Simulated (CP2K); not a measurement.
# C2H8SSn (SMILES C[S][SnH2][CH3]) at AM1

What is the vertical ionisation energy of C2H8SSn at AM1? 

The results are computed with CP2K 2026.2.

2 further runs of the same task are left out: 2 set aside as unsound or not needed.

### 1 Starting point

C2H8SSn: 12 atoms, total charge 0, spin state singlet. SMILES: `C[S][SnH2][CH3]`. Geometry: relaxed at PBE0-D4/def2-TZVP. This is one conformer, not always the lowest.

Bond lengths: C1–S2 1.817 Å, S2–Sn3 2.401 Å, Sn3–C4 2.139 Å, C1–H5 1.090 Å, C1–H6 1.091 Å, C1–H7 1.090 Å, Sn3–H8 1.714 Å, Sn3–H9 1.707 Å, C4–H10 1.090 Å, C4–H11 1.090 Å, C4–H12 1.091 Å. Some angles: C1–S2–Sn3 99.5°, S2–Sn3–C4 109.4°, S2–C1–H5 111.7°, S2–C1–H6 111.5°, S2–C1–H7 106.7°, S2–Sn3–H8 107.9°, S2–Sn3–H9 105.9°, C4–Sn3–H8 110.1°, C4–Sn3–H9 112.0°, Sn3–C4–H10 109.5°.

### 2 Energy and forces at AM1

calc.inp reads:

```
&GLOBAL
    PROJECT calc
    RUN_TYPE ENERGY_FORCE
    PRINT_LEVEL MEDIUM
&END GLOBAL

&FORCE_EVAL
    METHOD QS
    &DFT
        CHARGE 0
        MULTIPLICITY 1
        &QS
            METHOD AM1
            EPS_DEFAULT 1.0E-10
            &SE
                &COULOMB
                    CUTOFF [angstrom] 50
                    RC_RANGE [angstrom] 0
                &END COULOMB
                &EXCHANGE
                    CUTOFF [angstrom] 50
                    RC_RANGE [angstrom] 0
                &END EXCHANGE
            &END SE
        &END QS
        &POISSON
            PERIODIC NONE
            POISSON_SOLVER ANALYTIC
        &END POISSON
        # SCF settings
        &SCF
            SCF_GUESS ATOMIC
            EPS_SCF 1.0E-07
            MAX_SCF 30
            &OT ON
                MINIMIZER DIIS
                PRECONDITIONER FULL_ALL
            &END OT
            &OUTER_SCF
                EPS_SCF 1.0E-07
                MAX_SCF 10
            &END OUTER_SCF
        &END SCF
        # extra output
        &PRINT
            &MOMENTS
                PERIODIC F
                REFERENCE COM
                MAX_MOMENT 1
            &END MOMENTS
            &MO_CUBES
                NLUMO 5
                NHOMO -1
                WRITE_CUBE F
            &END MO_CUBES
            &HIRSHFELD OFF
            &END HIRSHFELD
        &END PRINT
    &END DFT
    &SUBSYS
        # box in angstrom
        &CELL
            ABC [angstrom] 12.2 13.1 11.7
            PERIODIC NONE
        &END CELL
        &COORD
            C      4.832050     8.113200     4.935600
            S      6.249750     8.321100     6.052800
            Sn     6.722150     6.016100     6.529400
            C      7.316450     5.026600     4.728800
            H      5.112650     7.591800     4.020000
            H      4.011250     7.586700     5.424000
            H      4.491950     9.114600     4.671200
            H      5.293450     5.302200     7.151200
            H      7.967050     6.024400     7.696600
            H      8.188750     5.527700     4.310100
            H      6.503450     5.056400     4.003400
            H      7.564250     3.985400     4.939000
        &END COORD
    &END SUBSYS
    &PRINT
        &FORCES ON
        &END FORCES
    &END PRINT
&END FORCE_EVAL
```

Command:

```bash
OMP_NUM_THREADS=1 cp2k.psmp calc.inp > calc.out
```

Standard output:

```text
CP2K| version string:                                       CP2K version 2026.2
[...]
 GLOBAL| Method name                                                        CP2K
[...]
 GLOBAL| Run type                                                   ENERGY_FORCE
[...]
                             - Atoms:                                         12
[...]
                             - Spherical basis functions:                     24
[...]
 Number of electrons:                                                         26
[...]
     1 OT DIIS     0.15E+00    0.0     0.34705343       -19.1077776051 -1.91E+01
[...]
     9 OT DIIS     0.15E+00    0.0     0.00000005       -23.6337174530 -5.02E-12
  *** SCF run converged in     9 steps ***
  Core-core repulsion energy [eV]:                           1461.09614692980108
  Core Hamiltonian energy [eV]:                              -983.22445216216454
  Two-electron integral energy [eV]:                        -2241.95570467644893
  Electronic energy [eV]:                                   -2104.20230450038889
  Total energy [eV]:                                         -643.10615757058781
  Atomic reference energy [eV]:                               644.13004878464415
  Heat of formation [kcal/mol]:                                23.61149418714134
[...]
 SE_DIPOLE| Moment [Debye]          0.81890904       2.31395928       0.90732889
 SE_DIPOLE| Derivative [a.u.]       0.00000000       0.00000000       0.00000000
 *** WARNING in qs_scf_post_se.F:140 :: Printing of MO cube files not ***
 *** implemented for Semi-Empirical method.                           ***
 ENERGY| Total FORCE_EVAL ( QS ) energy [hartree]            -23.633717452985813
 FORCES| Atomic forces [hartree/bohr]
 FORCES|   Atom     x               y               z               |f|
 FORCES|      1  1.83930786E-02  3.37757562E-03  1.48968530E-02   2.39087764E-02
 FORCES|      2 -1.74161598E-02  3.52237599E-03 -1.42885845E-02   2.28011710E-02
 FORCES|      3  3.38063598E-03 -1.94263567E-02  1.64154280E-02   2.56569350E-02
 FORCES|      4 -5.30231583E-03  7.41289496E-03  1.47738148E-02   1.73588930E-02
 FORCES|      5  6.66219677E-03 -7.79247637E-03 -1.12144046E-02   1.51944208E-02
 FORCES|      6 -9.46163241E-03 -7.64743919E-03  8.74582926E-03   1.49831687E-02
 FORCES|      7 -2.32229231E-03  1.71362385E-02 -1.74500257E-03   1.73807004E-02
 FORCES|      8  1.75343268E-02  7.71691959E-03 -7.76340843E-03   2.06706065E-02
 FORCES|      9 -1.41254498E-02 -1.10127277E-03 -1.36445693E-02   1.96701653E-02
 FORCES|     10  1.12446938E-02  7.52082943E-03 -3.84868219E-03   1.40647918E-02
 FORCES|     11 -1.13715408E-02  1.67125800E-03 -7.76635892E-03   1.38716032E-02
 FORCES|     12  2.78445900E-03 -1.23905471E-02  5.43908552E-03   1.38153002E-02
 FORCES| Sum     4.99600361E-16  4.94396191E-16 -5.55111512E-17
[...]
```

Wall time 0.56 s (1 thread of Arm Neoverse V1, shared host).

### 3 The doublet cation

mol.inp reads:

```
&GLOBAL
  PROJECT mol
  RUN_TYPE ENERGY_FORCE
  PRINT_LEVEL MEDIUM
&END GLOBAL

&FORCE_EVAL
  METHOD QS
  &DFT
    CHARGE 1
    MULTIPLICITY 2
    SPIN_POLARIZED T
    &QS
      METHOD AM1
      EPS_DEFAULT 1.0E-10
      &SE
        &COULOMB
          CUTOFF [angstrom] 50
          RC_RANGE [angstrom] 0
        &END COULOMB
        &EXCHANGE
          CUTOFF [angstrom] 50
          RC_RANGE [angstrom] 0
        &END EXCHANGE
      &END SE
    &END QS
    &POISSON
      PERIODIC NONE
      POISSON_SOLVER ANALYTIC
    &END POISSON
    &SCF
      SCF_GUESS ATOMIC
      EPS_SCF 1.0E-07
      MAX_SCF 50
      &OT
        MINIMIZER DIIS
        PRECONDITIONER FULL_ALL
      &END OT
      &OUTER_SCF
        EPS_SCF 1.0E-07
        MAX_SCF 10
      &END OUTER_SCF
    &END SCF
    ! extra output
    &PRINT
      &MOMENTS
        PERIODIC F
        REFERENCE COM
        MAX_MOMENT 1
      &END MOMENTS
      &MO_CUBES
        NLUMO 3
        NHOMO -1
        WRITE_CUBE F
      &END MO_CUBES
      &HIRSHFELD OFF
      &END HIRSHFELD
    &END PRINT
  &END DFT
  &SUBSYS
    ! vacuum box
    &CELL
      ABC 12.2 13.1 11.7
      PERIODIC NONE
    &END CELL
    &COORD
      C      4.832050     8.113200     4.935600
      S      6.249750     8.321100     6.052800
      Sn     6.722150     6.016100     6.529400
      C      7.316450     5.026600     4.728800
      H      5.112650     7.591800     4.020000
      H      4.011250     7.586700     5.424000
      H      4.491950     9.114600     4.671200
      H      5.293450     5.302200     7.151200
      H      7.967050     6.024400     7.696600
      H      8.188750     5.527700     4.310100
      H      6.503450     5.056400     4.003400
      H      7.564250     3.985400     4.939000
    &END COORD
  &END SUBSYS
  &PRINT
    &FORCES ON
    &END FORCES
  &END PRINT
&END FORCE_EVAL
```

Command:

```bash
OMP_NUM_THREADS=1 cp2k.psmp -i mol.inp -o mol.out
```

Standard output:

```text
CP2K| version string:                                       CP2K version 2026.2
[...]
 GLOBAL| Method name                                                        CP2K
[...]
 GLOBAL| Run type                                                   ENERGY_FORCE
[...]
                             - Atoms:                                         12
[...]
                             - Spherical basis functions:                     24
[...]
 Number of electrons:                                                         13
[...]
     1 OT DIIS     0.15E+00    0.0     0.18952662       -18.6571987744 -1.87E+01
[...]
    21 OT DIIS     0.15E+00    0.0     0.00000004       -23.3169392102 -6.48E-12
  *** SCF run converged in    21 steps ***
  Core-core repulsion energy [eV]:                           1461.09614692980108
  Core Hamiltonian energy [eV]:                              -949.92882711383174
  Two-electron integral energy [eV]:                        -2291.30700604802814
  Electronic energy [eV]:                                   -2095.58233013784593
  Total energy [eV]:                                         -634.48618320804462
  Atomic reference energy [eV]:                               644.13004878464415
  Heat of formation [kcal/mol]:                               222.39284103372043
[...]
 SE_DIPOLE| Moment [Debye]          2.31744253      -3.08953843       2.04114974
 SE_DIPOLE| Derivative [a.u.]       0.00000000       0.00000000       0.00000000
 *** WARNING in qs_scf_post_se.F:140 :: Printing of MO cube files not ***
 *** implemented for Semi-Empirical method.                           ***
 ENERGY| Total FORCE_EVAL ( QS ) energy [hartree]            -23.316939210174844
 FORCES| Atomic forces [hartree/bohr]
 FORCES|   Atom     x               y               z               |f|
 FORCES|      1  3.04871250E-02  1.00259936E-02  2.49367518E-02   4.06426738E-02
 FORCES|      2 -3.04639244E-02  2.18032277E-02 -2.51999641E-02   4.51494144E-02
 FORCES|      3  1.25415328E-02 -5.36092976E-02  2.33419221E-02   5.98004361E-02
 FORCES|      4 -6.18371938E-03  1.45666676E-02  7.69135341E-03   1.75949739E-02
 FORCES|      5  7.80801096E-03 -1.01909153E-02 -1.46260629E-02   1.94612822E-02
 FORCES|      6 -1.23764146E-02 -1.00487252E-02  1.03430550E-02   1.90034550E-02
 FORCES|      7 -5.73354366E-03  1.98595817E-02 -4.57636758E-03   2.11711985E-02
 FORCES|      8  1.34271653E-02  1.08103646E-02 -6.92478392E-03   1.85770123E-02
 FORCES|      9 -1.26624228E-02  2.85436347E-03 -1.19205371E-02   1.76233806E-02
 FORCES|     10  1.27226197E-02  7.10784427E-03 -3.99217499E-03   1.51103926E-02
 FORCES|     11 -1.22025307E-02  7.61623461E-04 -8.23953047E-03   1.47435304E-02
 FORCES|     12  2.63610165E-03 -1.39407283E-02  9.16633876E-03   1.68912612E-02
 FORCES| Sum     6.10622664E-16  1.42247325E-16 -2.18575158E-16
[...]
```

Run time: 1.4 s. Hardware: 1 thread of Arm Neoverse V1, shared host.

### 4 Results

Level: AM1.

```
                                                  quantity           value
                             singlet C2H8SSn: total energy    -23.63372 Eh
                            singlet C2H8SSn: dipole moment          2.62 D
singlet C2H8SSn: heat of formation at this unrelaxed shape   23.6 kcal/mol
                 singlet C2H8SSn: largest force on an atom      1.319 eV/Å
                              doublet cation: total energy    -23.31694 Eh
 doublet cation: heat of formation at this unrelaxed shape  222.4 kcal/mol
                  doublet cation: largest force on an atom      3.075 eV/Å
        vertical ionisation energy (to the doublet cation)        8.620 eV
```

What this shows: Removing an electron at fixed nuclei costs 8.62 eV (199 kcal/mol). The largest force (singlet C2H8SSn) is 1.32 eV/Å: the shape isn't a stationary point for this species at this level.
